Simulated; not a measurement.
# C2HCl5 (SMILES ClC(Cl)C(Cl)(Cl)Cl): RPA@PBE/6-31G(d) (spherical functions)

Aim: the vertical ionisation energy of C2HCl5 at RPA@PBE/6-31G* (spherical functions), from 2 runs. 

The calculation is run with an electronic-structure code.

46 further runs of the same task are left out: 5 that didn't finish, 41 set aside as unsound or not needed. Runs told in other sessions of the task aren't counted.

## 1. The system as given

C2HCl5 has 8 atoms, charge 0, and is taken as a singlet. SMILES: `ClC(Cl)C(Cl)(Cl)Cl`. The coordinates come from a PBE0-D4/def2-TZVP relaxation.

Bond lengths: Cl1–C2 1.759 Å, C2–Cl3 1.759 Å, C2–C4 1.545 Å, C4–Cl5 1.756 Å, C4–Cl6 1.769 Å, C4–Cl7 1.769 Å, C2–H8 1.088 Å. Some angles: Cl1–C2–Cl3 110.5°, Cl1–C2–C4 111.6°, Cl3–C2–C4 111.6°, C2–C4–Cl5 111.7°, C2–C4–Cl6 108.2°, C2–C4–Cl7 108.2°, Cl5–C4–Cl6 110.1°, Cl5–C4–Cl7 110.1°, Cl6–C4–Cl7 108.4°, Cl1–C2–H8 107.8°.

## 2. A single-point energy at RPA@PBE/6-31G(d) (spherical functions)

molecule.yaml

```yaml
crystal:
  periodic: [false, false, false]
  atoms:
    - {symbol: Cl, position_ang: [-1.037500, -0.212730, 1.883530]}
    - {symbol: C, position_ang: [-0.774600, 0.017740, 0.159650]}
    - {symbol: Cl, position_ang: [-1.606230, -1.227670, -0.763040]}
    - {symbol: C, position_ang: [0.731020, 0.068880, -0.183500]}
    - {symbol: Cl, position_ang: [1.540250, -1.436180, 0.219720]}
    - {symbol: Cl, position_ang: [0.893430, 0.402250, -1.912850]}
    - {symbol: Cl, position_ang: [1.457720, 1.409160, 0.713020]}
    - {symbol: H, position_ang: [-1.204090, 0.978560, -0.116530]}
basis:
  gaussian:
    orbitals: 6-31G_st_-spherical.json
hamiltonian:
  xc: pbe
correlation:
  method: rpa
  frozen_orbitals: {C: 1, Cl: 5, H: 0}
accuracy: high
```

The basis set 6-31G* is read from a file made from the Basis Set Exchange's data (not shown).

On the command line:

```sh
$ dft run molecule.yaml --threads 1 --pin off --max-ram 3480MiB --events-out events.jsonl --progress --plain --runs-dir runs
```

The log of the run:

```text
Warning: RAYON_NUM_THREADS=1 ignored (pool sized by the plan → 1); use --threads N
Functional definition: PBE
  name "PBE"
  parameter kappa = 0.804
  parameter beta = 0.06672455060314922
  exchange = pbe_x(kappa = kappa, mu = beta*pi^2/3)
  correlation = pbe_c(beta = beta)
2705 factors; integrals over basis functions are off by at most 3.8e-9 eV
mean field evaluation 1: about -64670.8326 eV, gradient 2.1e1 eV
mean field evaluation 2: about -64670.8166 eV, gradient 2.1e1 eV
mean field evaluation 4: about -64671.7461 eV, gradient 9.0e0 eV
mean field evaluation 8: about -64671.9332 eV, gradient 1.3e-1 eV
mean field evaluation 16: about -64671.9332 eV, gradient 5.8e-6 eV
mean field -64671.93322956 eV, -2376.6497099756 hartree, gradient 5.0e-8 eV, S^2 0.000000; 0 other end points of the search recorded, 0 dependent functions left out
27 core orbitals not correlated: weight in the atoms' cores, before any rotation towards them, 1.000 or more for the frozen orbitals, at most 0.000 for the correlated occupied ones
reference -64589.50991544 eV, -2373.6207090501 hartree; 22, 22 occupied and 71, 71 virtual orbitals, 2705 factors
Total energy: -64628.73146599 eV, -2375.0620744475 hartree
```


## 3. The doublet cation at the same level

run.yaml

```yaml
crystal:
  periodic: [false, false, false]
  atoms:
    - {symbol: Cl, position_ang: [-1.037500, -0.212730, 1.883530]}
    - {symbol: C, position_ang: [-0.774600, 0.017740, 0.159650]}
    - {symbol: Cl, position_ang: [-1.606230, -1.227670, -0.763040]}
    - {symbol: C, position_ang: [0.731020, 0.068880, -0.183500]}
    - {symbol: Cl, position_ang: [1.540250, -1.436180, 0.219720]}
    - {symbol: Cl, position_ang: [0.893430, 0.402250, -1.912850]}
    - {symbol: Cl, position_ang: [1.457720, 1.409160, 0.713020]}
    - {symbol: H, position_ang: [-1.204090, 0.978560, -0.116530]}
basis:
  gaussian: {orbitals: 6-31G_st_-spherical.json}
accuracy: high
magnetization: {spin_polarized: true, initial_magnetization: 1}
correlation: {method: rpa, frozen_orbitals: {C: 1, Cl: 5, H: 0}}
hamiltonian: {xc: {name: PBE}}
total_charge: 1
```

The basis set 6-31G* is read from a file made from the Basis Set Exchange's data (not shown).

On the command line:

```sh
$ dft run run.yaml --threads 1 --pin off --max-ram 3480MiB --events-out events.jsonl --progress --plain --runs-dir runs
```

The log of the run (excerpt; [...] marks lines left out):

```text
Warning: RAYON_NUM_THREADS=1 ignored (pool sized by the plan → 1); use --threads N
[... 2 set-up lines as earlier in the session ...]
[...]
2704 factors; integrals over basis functions are off by at most 3.8e-9 eV
[...]
mean field -64661.93621438 eV, -2376.2823264441 hartree, gradient 5.0e-8 eV, S^2 0.750787; 12 other end points of the search recorded, 0 dependent functions left out
27 core orbitals not correlated: weight in the atoms' cores, before any rotation towards them, 1.000 or more for the frozen orbitals, at most 0.000 for the correlated occupied ones
reference -64577.72144506 eV, -2373.1874907543 hartree; 22, 21 occupied and 71, 72 virtual orbitals, 2704 factors
Total energy: -64618.61758464 eV, -2374.6903961634 hartree
```


## 4. Summary of results

At RPA@PBE/6-31G* (spherical functions), 27 core orbitals frozen:

```
                                          quantity           value
                      singlet C2HCl5: total energy  -2375.06207 Eh
  singlet C2HCl5: RPA correlation energy (valence)     -1441.4 mEh
                      doublet cation: total energy  -2374.69040 Eh
  doublet cation: RPA correlation energy (valence)     -1502.9 mEh
 doublet cation: ⟨S²⟩ of the reference determinant           0.751
vertical ionisation energy (to the doublet cation)       10.114 eV
```

The vertical ionisation energy comes to 10.11 eV (976 kJ/mol).

Run times: of two timed runs behind this (inputs of 8 atoms), the shorter took 33 s of wall time and the longer 2.3 min, on one thread of Arm Neoverse V2. The hosts were shared, and the program was a development build.
